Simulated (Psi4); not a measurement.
# PBEh-3c/def2-mSVP (density fitting, core potential) run of HfH4 (SMILES [H][Hf]([H])([H])[H])

What is the energy difference between two shapes of HfH4 at PBEh-3c/def2-mSVP (density fitting, core potential)? Input form: a Python script.

The results are computed with Psi4 1.11.

## Step 1: The structure to begin with

The species is HfH4 (5 atoms), meant as a singlet with charge 0. SMILES: `[H][Hf]([H])([H])[H]`. The shape comes from GFN2-xTB, which is rough for such elements, and wasn't checked as a minimum.

Bond lengths: Hf1–H2 1.864 Å, Hf1–H3 1.863 Å, Hf1–H4 1.864 Å, Hf1–H5 1.864 Å. Angles: H2–Hf1–H3 109.5°, H2–Hf1–H4 109.5°, H2–Hf1–H5 109.4°, H3–Hf1–H4 109.5°, H3–Hf1–H5 109.5°, H4–Hf1–H5 109.5°.

## Step 2: Energy and forces at PBEh-3c/def2-mSVP (density fitting, core potential)

Input file h4hf.py:

```python
import psi4

psi4.set_memory('1600 MB')
psi4.set_num_threads(1)
psi4.core.set_output_file('psi4.out', False)

molecule = psi4.geometry("""
Hf     0.000070     0.000180    -0.000140
H      0.010430    -0.017760     1.863600
H      1.753220     0.010280    -0.631130
H     -0.886000     1.525370    -0.601880
H     -0.877720    -1.518080    -0.630450
no_reorient
no_com
""")

psi4.set_options(dict(reference='rks', scf_type='df'))

e_tot, wfn = psi4.gradient("PBEH-3C", molecule=molecule, return_wfn=True)
print('gradient / Eh bohr^-1')
print(e_tot.np.round(6))
print(f'energy = {wfn.energy():.10f} Eh')
```

On the command line:

```sh
$ python h4hf.py
```

psi4.out:

```text
[...]
    !!!  WARNING: ECP capability is in beta. Please check occupations closely.  !!!
[...]
  Running in c1 symmetry.
[...]
  Nuclear repulsion =   14.673090977386636
[...]
  Multiplicity = 1
[...]
  Nalpha       = 8
  Nbeta        = 8
[...]
    Number of basis functions: 40
[...]
   @DF-RKS iter   1:   -50.24628371354721   -5.37912e-01   3.05291e-03 DIIS/ADIIS
[...]
   @DF-RKS iter  10:   -50.26181607214379   -4.79616e-12   5.36531e-09 DIIS
[...]
    Orbital Energies [Eh]
    ---------------------
    Doubly Occupied:
       1A     -2.634476     2A     -1.429895     3A     -1.429888
       4A     -1.429883     5A     -0.399062     6A     -0.344972
       7A     -0.344928     8A     -0.344909
[...]
  @DF-RKS Final Energy:   -50.26181607214379
   => Energetics <=
    Nuclear Repulsion Energy =             14.6730909773866358
    One-Electron Energy =                -110.0480505914409974
    Two-Electron Energy =                  49.5584196878381817
    DFT Exchange-Correlation Energy =      -4.4683378178987354
    Empirical Dispersion Energy =           0.0230616719711173
    VV10 Nonlocal Energy =                  0.0000000000000000
    Total Energy =                        -50.2618160721437945
[...]
 Multipole Moments:
 ------------------------------------------------------------------------------------
     Multipole            Electronic (a.u.)      Nuclear  (a.u.)        Total (a.u.)
 ------------------------------------------------------------------------------------
 L = 1.  Multiply by 2.5417464519 to convert [e a0] to [Debye]
 Dipole X            :         -0.0010061            0.0014551            0.0004490
 Dipole Y            :         -0.0032473            0.0037228            0.0004755
 Dipole Z            :          0.0022750           -0.0029102           -0.0006352
 Magnitude           :                                                    0.0009117
[...]
  -Total Gradient:
     Atom            X                  Y                   Z
    ------   -----------------  -----------------  -----------------
       1        0.000069804322     0.000011424928    -0.000075946619
       2        0.000021149424    -0.000053944495     0.005046398428
       3        0.004645019197     0.000018084857    -0.001672237094
       4       -0.002384633645     0.004107039439    -0.001611193876
       5       -0.002349265240    -0.004077399807    -0.001683225656
[...]
```

The script printed:

```text
gradient / Eh bohr^-1
[[ 7.000e-05  1.100e-05 -7.600e-05]
 [ 2.100e-05 -5.400e-05  5.046e-03]
 [ 4.645e-03  1.800e-05 -1.672e-03]
 [-2.385e-03  4.107e-03 -1.611e-03]
 [-2.349e-03 -4.077e-03 -1.683e-03]]
energy = -50.2618160721 Eh
```

It took 4.5 s on 1 thread of Intel Xeon 6975P-C (Granite Rapids), shared host; peak memory 0.37 GiB.

## Step 3: The distorted shape, same level

Input file job.py:

```python
import psi4

psi4.set_memory('1600 MB')
psi4.set_num_threads(1)
psi4.set_output_file('h4hf.out', False)

mol = psi4.geometry("""
0 1
Hf     0.033365    -0.004924     0.021129
H      0.001385     0.003064     1.847215
H      1.755970    -0.013979    -0.625682
H     -0.896249     1.510139    -0.591118
H     -0.866111    -1.507408    -0.647051
units angstrom
no_reorient
no_com
""")

psi4.set_options({
    'reference': 'rks',
    'scf_type': 'df',
})

result = psi4.gradient('pbeh-3c', molecule=mol)
print('gradient / Eh bohr^-1')
print(result.np.round(6))
```

On the command line:

```sh
$ python job.py
```

h4hf.out:

```text
[...]
    !!!  WARNING: ECP capability is in beta. Please check occupations closely.  !!!
[...]
  Running in c1 symmetry.
[...]
  Nuclear repulsion =   14.741952591197316
[...]
  Multiplicity = 1
[...]
  Nalpha       = 8
  Nbeta        = 8
[...]
    Number of basis functions: 40
[...]
   @DF-RKS iter   1:   -50.24366135765654   -5.46313e-01   3.25121e-03 ADIIS/DIIS
[...]
   @DF-RKS iter  11:   -50.26148433494129   -7.10543e-15   2.98188e-09 DIIS
[...]
    Orbital Energies [Eh]
    ---------------------
    Doubly Occupied:
       1A     -2.632437     2A     -1.428618     3A     -1.428115
       4A     -1.427814     5A     -0.399523     6A     -0.347520
       7A     -0.344675     8A     -0.342539
[...]
  @DF-RKS Final Energy:   -50.26148433494129
   => Energetics <=
    Nuclear Repulsion Energy =             14.7419525911973164
    One-Electron Energy =                -110.1957362910959262
    Two-Electron Energy =                  49.6417811116147760
    DFT Exchange-Correlation Energy =      -4.4725458768832267
    Empirical Dispersion Energy =           0.0230641302257730
    VV10 Nonlocal Energy =                  0.0000000000000000
    Total Energy =                        -50.2614843349412865
[...]
 Multipole Moments:
 ------------------------------------------------------------------------------------
     Multipole            Electronic (a.u.)      Nuclear  (a.u.)        Total (a.u.)
 ------------------------------------------------------------------------------------
 L = 1.  Multiply by 2.5417464519 to convert [e a0] to [Debye]
 Dipole X            :         -0.6405689            0.7471505            0.1065816
 Dipole Y            :          0.1169594           -0.1271257           -0.0101663
 Dipole Z            :         -0.3610009            0.4476988            0.0866979
 Magnitude           :                                                    0.1377662
[...]
  -Total Gradient:
     Atom            X                  Y                   Z
    ------   -----------------  -----------------  -----------------
       1        0.010203330512    -0.001075669441     0.009905577992
       2       -0.000939242349     0.000763927116    -0.002933384903
       3       -0.000434846821    -0.000617658489    -0.000863126672
       4       -0.005091726749     0.005896515398    -0.002548936744
       5       -0.003741015494    -0.004966320590    -0.003566777958
[...]
```

The script printed:

```text
gradient / Eh bohr^-1
[[ 0.010203 -0.001076  0.009906]
 [-0.000939  0.000764 -0.002933]
 [-0.000435 -0.000618 -0.000863]
 [-0.005092  0.005897 -0.002549]
 [-0.003741 -0.004966 -0.003567]]
```

It took 4.5 s on 1 thread of Intel Xeon 6975P-C (Granite Rapids), shared host; peak memory 0.37 GiB.

## Step 4: Outcome

At PBEh-3c/def2-mSVP (density fitting, core potential):

```
                                 quantity         value
                first shape: total energy  -50.26182 Eh
               first shape: dipole moment        0.00 D
                 first shape: HOMO energy      -9.39 eV
                 first shape: LUMO energy      -1.60 eV
               first shape: HOMO–LUMO gap       7.79 eV
    first shape: largest force on an atom    0.260 eV/Å
            distorted shape: total energy  -50.26148 Eh
           distorted shape: dipole moment        0.35 D
             distorted shape: HOMO energy      -9.32 eV
             distorted shape: LUMO energy      -1.58 eV
           distorted shape: HOMO–LUMO gap       7.74 eV
distorted shape: largest force on an atom    0.733 eV/Å
   energy change with the atoms displaced      0.009 eV
```

In words: With the atoms displaced the energy rises by 0.01 eV (0.9 kJ/mol). The first shape isn't relaxed at this level, so the change isn't measured from a minimum. The largest force (first shape) is 0.26 eV/Å: the shape isn't a stationary point for this species at this level.
